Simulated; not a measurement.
# Br: the cost of one run

Method: DFT PBE, scalar-relativistic, plane waves, PAW.

## 1. Starting point

The structure is hexagonal, space group P6_3/mmc (No. 194). Conventional cell: a = 4.060 Å, b = 4.060 Å, c = 18.249 Å, α = 90.00°, β = 90.00°, γ = 120.00°. Br (site symmetry 3m) has 3 Br at 2.74 Å in its first shell of neighbours. Around Br (site symmetry -6m2) lie 12 Br at 3.92 to 4.06 Å. Br (site symmetry -3m) is surrounded by 6 Br at 2.74 Å.

Structure file:

```
CELL_PARAMETERS angstrom
4.06042 0.00000 0.00000
-2.03021 3.51643 0.00000
0.00000 0.00000 18.24936
ATOMIC_POSITIONS crystal
Br 0.33333 0.66667 0.07788
Br 0.33333 0.66667 0.42212
Br 0.66667 0.33333 0.57788
Br 0.66667 0.33333 0.92212
Br 0.33333 0.66667 0.75000
Br 0.66667 0.33333 0.25000
Br 0.00000 0.00000 0.00000
Br 0.00000 0.00000 0.50000
```

Recipe of the guess: one element on all sites of the V2InC type (P6_3/mmc, No. 194). The dimensions are guesses.

## 2. A first look at the guess

Contents of input.yaml:

```yaml
crystal:
  lattice:
    - [4.06042032, 0.0, 0.0]
    - [-2.03021016, 3.51642714, 0.0]
    - [0.0, 0.0, 18.24936435]
  atoms:
    - { symbol: Br, position: [0.33333333, 0.66666667, 0.07788046] }
    - { symbol: Br, position: [0.33333333, 0.66666667, 0.42211954] }
    - { symbol: Br, position: [0.66666667, 0.33333333, 0.57788046] }
    - { symbol: Br, position: [0.66666667, 0.33333333, 0.92211954] }
    - { symbol: Br, position: [0.33333333, 0.66666667, 0.75] }
    - { symbol: Br, position: [0.66666667, 0.33333333, 0.25] }
    - { symbol: Br, position: [0.0, 0.0, 0.0] }
    - { symbol: Br, position: [0.0, 0.0, 0.5] }
basis:
  ecutwfc: 420
kpoints:
  mp_grid: { grid: [6, 6, 1] }
hamiltonian:
  xc: pbe
scf:
  occupations: { method: gaussian, width: 0.1 }
  lower_state_search: "off"
output:
  forces: true
  stress: true
  eigenvalues: true
```

Launch:

```bash
dft run input.yaml --threads 1 --pin off --max-ram 2560MiB --backend cpu --events-out ev --progress --plain --runs-dir out
```

Q: Estimate wall time and peak memory on 1 thread of Intel Xeon at 2.50GHz (Skylake/Cascade Lake), shared host.

About 9.8 s, with a peak of 0.46 GiB.
